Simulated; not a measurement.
# HfTeSe: a trial structure relaxed, part 3 of 4

The task: take a trial cell of HfTeSe to zero force and stress.

DFT PBE, scalar-relativistic, plane waves, PAW. The steps go on from the part before.

## (4) Coarse relaxation, continued

The end of the coarse run is made exact in the group found at a tolerance of 0.06 Å and reduced to its primitive cell.

File input.yaml:

```yaml
crystal:
  lattice:
    - [5.1785853212, 0.0, 0.0]
    - [-2.5892926606, 4.4847864438, 0.0]
    - [0.0, 0.0, 6.0020893359]
  atoms:
    - { symbol: Hf, position: [0.0, 0.0, 0.0] }
    - { symbol: Hf, position: [0.0, 0.0, 0.5] }
    - { symbol: Te, position: [0.3333333333, 0.6666666667, 0.75] }
    - { symbol: Te, position: [0.6666666667, 0.3333333333, 0.25] }
    - { symbol: Se, position: [0.3333333333, 0.6666666667, 0.25] }
    - { symbol: Se, position: [0.6666666667, 0.3333333333, 0.75] }
basis:
  ecutwfc: 420
kpoints:
  mp_grid: { grid: [6, 6, 4] }
hamiltonian:
  xc: pbe
scf:
  occupations: { method: gaussian, width: 0.1 }
  lower_state_search: "off"
output:
  forces: true
  stress: true
  eigenvalues: true
relax:
  adjacent_minimum: "off"
  f_tol: 0.04
  max_steps: 70
  cell: { stress_tol: 0.4 }
```

On the command line:

```bash
$ dft run input.yaml --threads 1 --pin off --max-ram 2560MiB --backend cpu --events-out ev --progress --plain --runs-dir out
```

Output (excerpt; [...] marks lines left out):

```text
[...]
relax step   8: F+E_penalty+E_count = -56340.01603884 eV  Δ(F+E_penalty+E_count) = +1.606e-5 eV  max|allowed force component| = 7.401e-17 eV/Å  Δτ_max = 0.0000 Å  P = -0.040 GPa  Ω = 139.067 Å³  stress off target by 8.95e-2 GPa  SCF on the basis re-selected at this cell (its energy is not [...]
SCF converged after 6 iterations
Free energy (F): -56340.016039 eV
[...]
E sigma→0 (E₀):  -56340.004231 eV
[...]
  atoms:
    - { symbol: Hf, position: [-7.070857648662071e-36, 3.131306106492427e-35, 5.003251479345697e-36] }
    - { symbol: Hf, position: [-1.2876916885282535e-36, 3.668101439033986e-35, 0.5] }
    - { symbol: Te, position: [0.33333333333333337, 0.6666666666666667, 0.7500000000000002] }
    - { symbol: Te, position: [0.6666666666666667, 0.33333333333333337, 0.25] }
    - { symbol: Se, position: [0.33333333333333337, 0.6666666666666667, 0.25] }
    - { symbol: Se, position: [0.6666666666666667, 0.33333333333333337, 0.7500000000000002] }
```

Run time: 3.6 min. Hardware: 1 thread of Intel Xeon at 2.50GHz (Skylake/Cascade Lake), shared host; peak memory 0.56 GiB.

## (5) Full relaxation

The end of the coarse run is made exact in the group found at a tolerance of 0.06 Å and reduced to its primitive cell.

File input.yaml:

```yaml
crystal:
  lattice:
    - [5.1166651111, 0.0, 0.0]
    - [-2.5583325555, 4.4311619688, 0.0]
    - [0.0, 0.0, 6.1336665716]
  atoms:
    - { symbol: Hf, position: [0.0, 0.0, 0.0] }
    - { symbol: Hf, position: [0.0, 0.0, 0.5] }
    - { symbol: Te, position: [0.3333333333, 0.6666666667, 0.75] }
    - { symbol: Te, position: [0.6666666667, 0.3333333333, 0.25] }
    - { symbol: Se, position: [0.3333333333, 0.6666666667, 0.25] }
    - { symbol: Se, position: [0.6666666667, 0.3333333333, 0.75] }
basis:
  ecutwfc: 420
kpoints:
  mp_grid: { grid: [12, 12, 6] }
hamiltonian:
  xc: pbe
scf:
  occupations: { method: gaussian, width: 0.1 }
output:
  forces: true
  stress: true
  eigenvalues: true
relax:
  adjacent_minimum: "off"
  f_tol: 0.01
  max_steps: 80
  cell: { stress_tol: 0.05 }
```

On the command line:

```bash
$ dft run input.yaml --threads 1 --pin off --max-ram 2560MiB --backend cpu --events-out ev --progress --plain --runs-dir out
```

Output:

```text
Warning: RAYON_NUM_THREADS=1 ignored (pool sized by the plan → 1); use --threads N
[... 10 set-up lines as earlier in the session ...]
Crystal: 6 atoms, lattice volume = 139.067 Å³
Basis set: ecut = 420 eV, 2739 PW (Γ), exchange–correlation on 72×72×90 points (8 copies of the dense FFT grid, shifted against one another)
Bands: 70, of which v1, the nominal top of the filled ones, is band 58 counted from 1 (57 counted from 0)
[... 1 set-up line as earlier in the session ...]
Space group: P63/mmc (ITA 194), of the structure as read, at distance tolerance 5.2e-5 Å
k-points: 76 of 864
[... 10 set-up lines as earlier in the session ...]
SCF iter   1: F=—  HF=-56340.041084 eV  |F-HF|=—  |Δ(HF+E_count)|=         —  Δρ=2.98e-3  dr2=1.37e-2  ethr=1.77e-3  ⟨swp⟩=6.0  Hψ=18081  notcnv=0
preconditioner: auto → Kerker (q_TF=auto, 2.647 Å⁻¹)  [metal: Δε(μ)=0.016 eV  Ē_g=11.267 eV  σ=0.100 eV  W_gap=0.09  n_scr=40 (ndim 8)  ℏωp=24.4 eV  f_vac=0.000  D(μ)=3.01/eV (n_scr^D=20)]
SCF iter   2: F=—  HF=-56340.040190 eV  |F-HF|=—  |Δ(HF+E_count)|=   8.94e-4  Δρ=1.77e-3  dr2=3.96e-3  ethr=1.18e-5  ⟨swp⟩=2.0  Hψ=8122  notcnv=0
SCF iter   3: F=—  HF=-56340.040538 eV  |F-HF|=—  |Δ(HF+E_count)|=   3.48e-4  Δρ=3.48e-4  dr2=2.25e-4  ethr=3.42e-6  ⟨swp⟩=2.2  Hψ=7740  notcnv=0
SCF iter   4: F=—  HF=-56340.040488 eV  |F-HF|=—  |Δ(HF+E_count)|=   4.97e-5  Δρ=1.90e-4  dr2=6.73e-5  ethr=1.94e-7  ⟨swp⟩=2.0  Hψ=9456  notcnv=0
SCF iter   5: F=—  HF=-56340.040446 eV  |F-HF|=—  |Δ(HF+E_count)|=   4.25e-5  Δρ=7.31e-5  dr2=7.19e-6  ethr=5.80e-8  ⟨swp⟩=2.0  Hψ=9429  notcnv=0
SCF iter   6: F=—  HF=-56340.040446 eV  |F-HF|=—  |Δ(HF+E_count)|=   1.78e-7  Δρ=3.20e-5  dr2=1.03e-6  ethr=6.20e-9  ⟨swp⟩=2.0  Hψ=9267  notcnv=0
SCF iter   7: F=-56340.040446 eV  HF=-56340.040446 eV  |F-HF|=1.21e-8  |Δ(HF+E_count)|=   3.09e-7  Δρ=8.17e-6  dr2=6.66e-8  ethr=8.62e-11  ⟨swp⟩=7.2  Hψ=26617  notcnv=0
SCF 1 converged in 7 iterations: F = -56340.040446 eV  dr2 = 6.66e-8
relax step   1: F+E_penalty+E_count = -56340.04044611 eV  Δ(F+E_penalty+E_count) = +0.000e0 eV  max|allowed force component| = 8.331e-17 eV/Å  Δτ_max = 0.0000 Å  P = -0.061 GPa  Ω = 139.067 Å³  (7 SCF iters, dr2 threshold 1.00e-7 eV, accepted)
Crystal: 6 atoms, lattice volume = 139.005 Å³
Basis set: ecut = 420 eV, 2763 PW (Γ), exchange–correlation on 72×72×90 points (8 copies of the dense FFT grid, shifted against one another)
[... 2 set-up lines as earlier in the session ...]
iter 1 solved again at ethr=3.80e-5 eV; its pass at ethr=3.10e-3 eV (dr2=4.40e-2 eV) is discarded
SCF iter   1: F=—  HF=-56340.080385 eV  |F-HF|=—  |Δ(HF+E_count)|=         —  Δρ=4.04e-3  dr2=4.36e-2  ethr=3.80e-5  ⟨swp⟩=1.5  Hψ=23996  notcnv=0
preconditioner: auto → Kerker (q_TF=auto, 2.647 Å⁻¹)  [metal: Δε(μ)=0.015 eV  Ē_g=11.301 eV  σ=0.100 eV  W_gap=0.08  n_scr=40 (ndim 8)  ℏωp=24.4 eV  f_vac=0.000  D(μ)=4.41/eV (n_scr^D=22)]
SCF iter   2: F=—  HF=-56340.073557 eV  |F-HF|=—  |Δ(HF+E_count)|=   6.83e-3  Δρ=2.35e-3  dr2=1.40e-2  ethr=3.76e-5  ⟨swp⟩=1.0  Hψ=5322  notcnv=0
SCF iter   3: F=—  HF=-56340.070211 eV  |F-HF|=—  |Δ(HF+E_count)|=   3.35e-3  Δρ=4.10e-4  dr2=5.41e-4  ethr=1.20e-5  ⟨swp⟩=2.2  Hψ=7984  notcnv=0
SCF iter   4: F=—  HF=-56340.069912 eV  |F-HF|=—  |Δ(HF+E_count)|=   2.99e-4  Δρ=2.85e-4  dr2=1.50e-4  ethr=4.66e-7  ⟨swp⟩=2.0  Hψ=9745  notcnv=0
SCF iter   5: F=—  HF=-56340.069868 eV  |F-HF|=—  |Δ(HF+E_count)|=   4.34e-5  Δρ=1.14e-4  dr2=2.48e-5  ethr=1.29e-7  ⟨swp⟩=2.0  Hψ=8002  notcnv=0
SCF iter   6: F=—  HF=-56340.069862 eV  |F-HF|=—  |Δ(HF+E_count)|=   6.28e-6  Δρ=5.63e-5  dr2=5.66e-6  ethr=2.14e-8  ⟨swp⟩=2.0  Hψ=9496  notcnv=0
SCF iter   7: F=-56340.069862 eV  HF=-56340.069862 eV  |F-HF|=4.21e-8  |Δ(HF+E_count)|=   1.80e-7  Δρ=1.93e-5  dr2=4.80e-7  ethr=5.17e-10  ⟨swp⟩=4.1  Hψ=26598  notcnv=0
SCF 2 converged in 7 iterations: F = -56340.069862 eV  dr2 = 4.80e-7
relax step   2: F+E_penalty+E_count = -56340.06986234 eV  Δ(F+E_penalty+E_count) = -2.942e-2 eV  max|allowed force component| = 9.257e-17 eV/Å  Δτ_max = 0.0000 Å  P = -0.229 GPa  Ω = 139.005 Å³  energy of the carried Pulay correction = -5.068e-5 eV  (7 SCF iters, dr2 threshold 6.00e-7 eV, accepted)
Crystal: 6 atoms, lattice volume = 137.281 Å³
Basis set: ecut = 420 eV, 2679 PW (Γ), exchange–correlation on 72×72×90 points (8 copies of the dense FFT grid, shifted against one another)
iter 1 solved again at ethr=1.01e-5 eV; its pass at ethr=3.10e-3 eV (dr2=1.17e-2 eV) is discarded
SCF iter   1: F=—  HF=-56340.082391 eV  |F-HF|=—  |Δ(HF+E_count)|=         —  Δρ=2.49e-3  dr2=1.16e-2  ethr=1.01e-5  ⟨swp⟩=1.5  Hψ=26847  notcnv=0
preconditioner: auto → Kerker (q_TF=auto, 2.653 Å⁻¹)  [metal: Δε(μ)=0.010 eV  Ē_g=11.362 eV  σ=0.100 eV  W_gap=0.05  n_scr=40 (ndim 8)  ℏωp=24.5 eV  f_vac=0.000  D(μ)=3.67/eV (n_scr^D=22)]
SCF iter   2: F=—  HF=-56340.080115 eV  |F-HF|=—  |Δ(HF+E_count)|=   2.28e-3  Δρ=1.38e-3  dr2=3.19e-3  ethr=1.00e-5  ⟨swp⟩=1.3  Hψ=5416  notcnv=0
SCF iter   3: F=—  HF=-56340.079456 eV  |F-HF|=—  |Δ(HF+E_count)|=   6.60e-4  Δρ=3.42e-4  dr2=2.31e-4  ethr=2.75e-6  ⟨swp⟩=2.0  Hψ=7804  notcnv=0
SCF iter   4: F=—  HF=-56340.079206 eV  |F-HF|=—  |Δ(HF+E_count)|=   2.50e-4  Δρ=2.03e-4  dr2=9.72e-5  ethr=1.99e-7  ⟨swp⟩=3.0  Hψ=10140  notcnv=0
SCF iter   5: F=—  HF=-56340.079192 eV  |F-HF|=—  |Δ(HF+E_count)|=   1.40e-5  Δρ=4.85e-5  dr2=4.81e-6  ethr=8.38e-8  ⟨swp⟩=2.0  Hψ=7358  notcnv=0
SCF iter   6: F=—  HF=-56340.079190 eV  |F-HF|=—  |Δ(HF+E_count)|=   1.53e-6  Δρ=2.36e-5  dr2=8.42e-7  ethr=4.15e-9  ⟨swp⟩=2.0  Hψ=9633  notcnv=0
SCF iter   7: F=-56340.079190 eV  HF=-56340.079190 eV  |F-HF|=7.73e-8  |Δ(HF+E_count)|=   3.93e-8  Δρ=1.22e-5  dr2=2.26e-7  ethr=5.17e-10  ⟨swp⟩=5.8  Hψ=21825  notcnv=0
SCF 3 converged in 7 iterations: F = -56340.079190 eV  dr2 = 2.26e-7
relax step   3: F+E_penalty+E_count = -56340.07919011 eV  Δ(F+E_penalty+E_count) = -9.328e-3 eV  max|allowed force component| = 1.266e-16 eV/Å  Δτ_max = 0.0000 Å  P = +0.800 GPa  Ω = 137.281 Å³  energy of the carried Pulay correction = +1.960e-4 eV  (7 SCF iters, dr2 threshold 6.00e-7 eV, accepted)
[... 12 lines left out ...]
relax step   4: F+E_penalty+E_count = -56340.08233732 eV  Δ(F+E_penalty+E_count) = -3.147e-3 eV  max|allowed force component| = 1.574e-16 eV/Å  Δτ_max = 0.0000 Å  P = -0.182 GPa  Ω = 138.943 Å³  energy of the carried Pulay correction = -7.322e-5 eV  (7 SCF iters, dr2 threshold 6.00e-7 eV, accepted)
[... 10 lines left out ...]
relax step   5: F+E_penalty+E_count = -56340.08257315 eV  Δ(F+E_penalty+E_count) = -2.358e-4 eV  max|allowed force component| = 3.710e-17 eV/Å  Δτ_max = 0.0000 Å  P = -0.007 GPa  Ω = 138.644 Å³  energy of the carried Pulay correction = -2.860e-5 eV  (6 SCF iters, dr2 threshold 1.60e-7 eV, accepted)
[... 10 lines left out ...]
relax step   6: F+E_penalty+E_count = -56340.08266282 eV  Δ(F+E_penalty+E_count) = -8.967e-5 eV  max|allowed force component| = 1.002e-16 eV/Å  Δτ_max = 0.0000 Å  P = +0.044 GPa  Ω = 138.551 Å³  energy of the carried Pulay correction = -1.027e-5 eV  (6 SCF iters, dr2 threshold 5.26e-8 eV, accepted)
[... 10 lines left out ...]
relax step   7: F+E_penalty+E_count = -56340.08266646 eV  Δ(F+E_penalty+E_count) = -3.636e-6 eV  max|allowed force component| = 7.247e-17 eV/Å  Δτ_max = 0.0000 Å  P = +0.002 GPa  Ω = 138.625 Å³  energy of the carried Pulay correction = -2.319e-5 eV  (6 SCF iters, dr2 threshold 1.55e-8 eV, accepted)
[... 1 set-up line as earlier in the session ...]
iter 1 solved again at ethr=3.24e-8 eV; its pass at ethr=3.10e-3 eV (dr2=3.75e-5 eV) is discarded
SCF iter   1: F=—  HF=-56340.081886 eV  |F-HF|=—  |Δ(HF+E_count)|=         —  Δρ=3.52e-4  dr2=3.86e-6  ethr=3.24e-8  ⟨swp⟩=4.0  Hψ=33182  notcnv=0
preconditioner: auto → Kerker (q_TF=auto, 2.648 Å⁻¹)  [metal: Δε(μ)=0.012 eV  Ē_g=11.323 eV  σ=0.100 eV  W_gap=0.07  n_scr=40 (ndim 8)  ℏωp=24.4 eV  f_vac=0.000  D(μ)=3.72/eV (n_scr^D=22)]
SCF iter   2: F=—  HF=-56340.082503 eV  |F-HF|=—  |Δ(HF+E_count)|=   6.17e-4  Δρ=1.79e-4  dr2=1.09e-6  ethr=3.33e-9  ⟨swp⟩=2.0  Hψ=7024  notcnv=0
SCF iter   3: F=—  HF=-56340.082716 eV  |F-HF|=—  |Δ(HF+E_count)|=   2.13e-4  Δρ=1.99e-5  dr2=4.41e-8  ethr=9.37e-10  ⟨swp⟩=2.0  Hψ=7518  notcnv=0
SCF iter   4: F=—  HF=-56340.082718 eV  |F-HF|=—  |Δ(HF+E_count)|=   2.43e-6  Δρ=1.66e-6  dr2=2.24e-9  ethr=3.80e-11  ⟨swp⟩=2.2  Hψ=9803  notcnv=0
SCF iter   5: F=—  HF=-56340.082718 eV  |F-HF|=—  |Δ(HF+E_count)|=   3.70e-9  Δρ=5.66e-7  dr2=4.48e-10  ethr=1.93e-12  ⟨swp⟩=2.0  Hψ=9735  notcnv=0
SCF iter   6: F=—  HF=-56340.082718 eV  |F-HF|=—  |Δ(HF+E_count)|=  8.00e-11  Δρ=3.54e-7  dr2=1.05e-10  ethr=1.00e-12  ⟨swp⟩=2.0  Hψ=7448  notcnv=0
SCF iter   7: F=-56340.082718 eV  HF=-56340.082718 eV  |F-HF|=0.00e0  |Δ(HF+E_count)|=  2.91e-10  Δρ=5.45e-8  dr2=4.03e-12  ethr=1.00e-12  ⟨swp⟩=4.9  Hψ=20381  notcnv=0
SCF 8 converged in 7 iterations: F = -56340.082718 eV  dr2 = 4.03e-12
relax step   8: F+E_penalty+E_count = -56340.08271819 eV  Δ(F+E_penalty+E_count) = -5.173e-5 eV  max|allowed force component| = 6.476e-17 eV/Å  Δτ_max = 0.0000 Å  P = +0.002 GPa  Ω = 138.625 Å³  stress off target by 2.26e-3 GPa  SCF on the basis re-selected at this cell (its energy is not comparable with the rows above)  (7 SCF iters)
basis re-selected at this cell: Δ(F+E_penalty+E_count) = -5.173e-5 eV, ΔP = +0.000 GPa vs the last step (what re-selecting the basis moved, of the pressure what is left beyond the Pulay correction that the steps carried, after the strain that the cell walked since its last selection, with what the two solves' SCF thresholds leave and, on support functions, any second-order correction that the steps lacked; it is no measure of the basis error at this ecutwfc). This SCF's stress stands 2.26e-3 GPa from its target on what of the cell is left free (relax.cell.stress_tol is 5.00e-2 GPa) and its largest allowed force component is 6.48e-17 eV/Å (relax.f_tol is 1.00e-2 eV/Å): within both
SCF converged after 7 iterations
Free energy (F): -56340.082718 eV
Harris-Foulkes:  -56340.082718 eV  (|F-HF|=0.00e0)
Internal energy: -56340.064118 eV  (E = F + TS)
E sigma→0 (E₀):  -56340.073418 eV
Entropy (-TS):   -0.018601 eV (-3.100 meV/atom)
Fermi energy:    15.146206 eV
--- Per-component energies (eV) ---
  E_band       = -1151.161333
  E_kinetic    = 1439.010452
  E_local      = -17270.563622  (includes V_loc(G=0)·N_el)
  E_nonlocal   = -4301.137149
  E_hartree    = 8691.668162
  E_xc         = -1055.730965
  E_vxc        = -935.528962  (∫ρ·V_xc dr)
  E_paw        = -26997.835295  (= ΣΔE_a)
  E_vpaw       = 2533.722996  (= ΣTr[D̂ρ^β])
  E_aug_tail   = -0.001442  (compensation charges beyond the density's cutoff)
  E_ewald      = -16845.474259
  E_smearing   = -0.018601  (= −TS)
  E_closure    = -0.000000  (closes the sum)
  Σ components = -56340.082718   (vs F -56340.082718, Δ=0.00e0)
--- Forces (eV/Å), atoms counted from 1 ---
  atom   1  Hf     0.00000000    -0.00000000    -0.00000000
  atom   2  Hf     0.00000000    -0.00000000     0.00000000
  atom   3  Te     0.00000000     0.00000000     0.00000000
  atom   4  Te    -0.00000000    -0.00000000     0.00000000
  atom   5  Se    -0.00000000    -0.00000000     0.00000000
  atom   6  Se     0.00000000     0.00000000     0.00000000
  max |Σ_I F_I| component: 8.67e-18 eV/Å
--- Stress (GPa, compression-positive) ---
        0.001960      -0.000000       0.000000
       -0.000000       0.001960       0.000000
        0.000000       0.000000       0.002258
  P = ⅓ Tr σ = 0.0021 GPa (0.021 kbar)
--- Band table (eV; the first three rows and the last of 76) ---
  k-point 0: bands = ["-48.1833", "-48.1660", "-33.2884", "-33.2884", "-33.2884", "-33.2884", "-33.2458", "-33.2458", "-33.2457", "-33.2457", "-33.2334", "-33.2334", "-22.3637", "-22.3637", "-22.3634", "-22.3634", "-22.3223", "-22.3223", "-22.3211", "-22.3211", "-22.3086", "-22.3077", "-16.8631", "-16.8631", "-16.8235", "-16.8235", "-16.7829", "-16.4106", "-0.1186", "1.2283", "1.7832", "1.7883", "1.7909", "1.7917", "1.8171", "1.8171", "1.8273", "1.8273", "1.8617", "1.8617", "1.8878", "1.8878", "1.8911", "1.9158", "4.3509", "5.4719", "7.8583", "9.1377", "9.1377", "10.8826", "10.8826", "11.8798", "12.1766", "12.1766", "12.7097", "12.8239", "12.8239", "14.8357", "14.8685", "14.8685", "16.3257", "17.3461", "17.6254", "17.6254", "17.7127", "17.7127", "18.4644", "19.1647", "19.4411", "19.4411"]
  k-point 1: bands = ["-48.1821", "-48.1672", "-33.2884", "-33.2884", "-33.2884", "-33.2884", "-33.2458", "-33.2458", "-33.2458", "-33.2458", "-33.2334", "-33.2334", "-22.3637", "-22.3637", "-22.3634", "-22.3634", "-22.3222", "-22.3222", "-22.3212", "-22.3212", "-22.3085", "-22.3078", "-16.8604", "-16.8604", "-16.8262", "-16.8262", "-16.7587", "-16.4363", "-0.0462", "1.1154", "1.7828", "1.7878", "1.7909", "1.7917", "1.8178", "1.8178", "1.8266", "1.8266", "1.8634", "1.8634", "1.8860", "1.8860", "1.8894", "1.9128", "4.3763", "5.3491", "8.2087", "9.2191", "9.2191", "10.6985", "10.6985", "12.1697", "12.2245", "12.2245", "12.7805", "12.7805", "12.9367", "13.7847", "15.1586", "15.1586", "16.8044", "17.0536", "17.5871", "17.5871", "17.6137", "17.6137", "17.6413", "18.8891", "18.8891", "19.0255"]
  k-point 2: bands = ["-48.1790", "-48.1703", "-33.2884", "-33.2884", "-33.2884", "-33.2884", "-33.2458", "-33.2458", "-33.2458", "-33.2458", "-33.2334", "-33.2334", "-22.3636", "-22.3636", "-22.3634", "-22.3634", "-22.3220", "-22.3220", "-22.3214", "-22.3214", "-22.3084", "-22.3079", "-16.8532", "-16.8532", "-16.8334", "-16.8334", "-16.6920", "-16.5060", "0.1615", "0.8257", "1.7831", "1.7864", "1.7911", "1.7915", "1.8196", "1.8196", "1.8247", "1.8247", "1.8680", "1.8680", "1.8811", "1.8811", "1.8902", "1.9053", "4.4950", "5.0569", "9.1476", "9.4566", "9.4566", "10.2798", "10.2798", "12.0139", "12.3525", "12.3525", "12.6713", "12.6713", "13.0834", "13.6804", "15.5641", "15.8402", "15.8402", "16.1953", "17.2131", "17.2131", "17.6422", "17.6422", "17.8058", "18.2649", "18.2649", "18.7107"]
  k-point 75: bands = ["-48.1746", "-48.1746", "-33.2884", "-33.2884", "-33.2884", "-33.2884", "-33.2458", "-33.2458", "-33.2458", "-33.2458", "-33.2334", "-33.2334", "-22.3633", "-22.3633", "-22.3631", "-22.3631", "-22.3219", "-22.3219", "-22.3216", "-22.3216", "-22.3079", "-22.3079", "-16.8468", "-16.8468", "-16.8465", "-16.8465", "-16.5985", "-16.5985", "1.3347", "1.3347", "1.7893", "1.7893", "1.7900", "1.7900", "1.8195", "1.8195", "1.8296", "1.8296", "1.8739", "1.8739", "1.8745", "1.8745", "1.8945", "1.8945", "2.9795", "2.9795", "8.3319", "8.3319", "11.5776", "11.5776", "11.9947", "11.9947", "12.4800", "12.4800", "12.7228", "12.7228", "15.1267", "15.1267", "15.7777", "15.7777", "16.4079", "16.4079", "16.4889", "16.4889", "17.4689", "17.4689", "17.4896", "17.4896", "18.1037", "18.1037"]
--- Relaxed structure (7 steps of the walk, 7 accepted, 1 SCFs on fresh bases) ---
  F+E_penalty+E_count = -56340.08271819 eV   max|allowed force component| = 6.476e-17 eV/Å   (the final SCF, on the basis selected at the relaxed cell)
  cell:  # Å, volume = 138.6251 Å³
    - [5.007587423045017, -2.8252050646720057e-11, 0.0]
    - [-2.5037937114980413, 4.336697920042564, 0.0]
    - [0.0, 0.0, 6.383431381024263]
  atoms:
    - { symbol: Hf, position: [-3.6460498608249595e-35, -1.7506057973500416e-35, 0.0] }
    - { symbol: Hf, position: [-3.2968577483960343e-35, -3.561577311823238e-35, 0.4999999999999999] }
    - { symbol: Te, position: [0.33333333333333326, 0.6666666666666665, 0.7499999999999999] }
    - { symbol: Te, position: [0.6666666666666665, 0.33333333333333326, 0.24999999999999994] }
    - { symbol: Se, position: [0.33333333333333326, 0.6666666666666665, 0.24999999999999994] }
    - { symbol: Se, position: [0.6666666666666665, 0.33333333333333326, 0.7499999999999999] }
```

It took 11 min on 1 thread of Intel Xeon at 2.50GHz (Skylake/Cascade Lake), shared host; peak memory 0.83 GiB.

Relaxation path:

```
step  E - E(step 1) (eV/cell)  largest force component (eV/Å)  pressure (GPa)  volume (Å³)
   1                   0.0000                          0.0000           -0.06       139.07
   2                  -0.0294                          0.0000           -0.23       139.01
   3                  -0.0387                          0.0000            0.80       137.28
   4                  -0.0419                          0.0000           -0.18       138.94
   5                  -0.0421                          0.0000           -0.01       138.64
   6                  -0.0422                          0.0000            0.04       138.55
   7                  -0.0422                          0.0000            0.00       138.63
   8                  -0.0423                          0.0000            0.00       138.63
```

Step 1 is the start. Step 8 repeats the geometry before it on a plane-wave basis chosen anew for that cell, so its energy need not be comparable with the rows above.

|  | before | after | change |
| --- | --- | --- | --- |
| a (Å) | 5.117 | 5.008 | -2.1 % |
| b (Å) | 5.117 | 5.008 | -2.1 % |
| c (Å) | 6.134 | 6.383 | +4.1 % |
| volume (Å³/atom) | 23.18 | 23.10 | -0.3 % |
| shortest distance (Å) | 2.954 | 2.891 | -2.1 % |
| space group (0.01 Å) | P6_3/mmc | P6_3/mmc | same |

Forces and stress were held to the start's 24 operations: a distortion of lower symmetry was not tested.

(Part 3 of 4 ends here.)
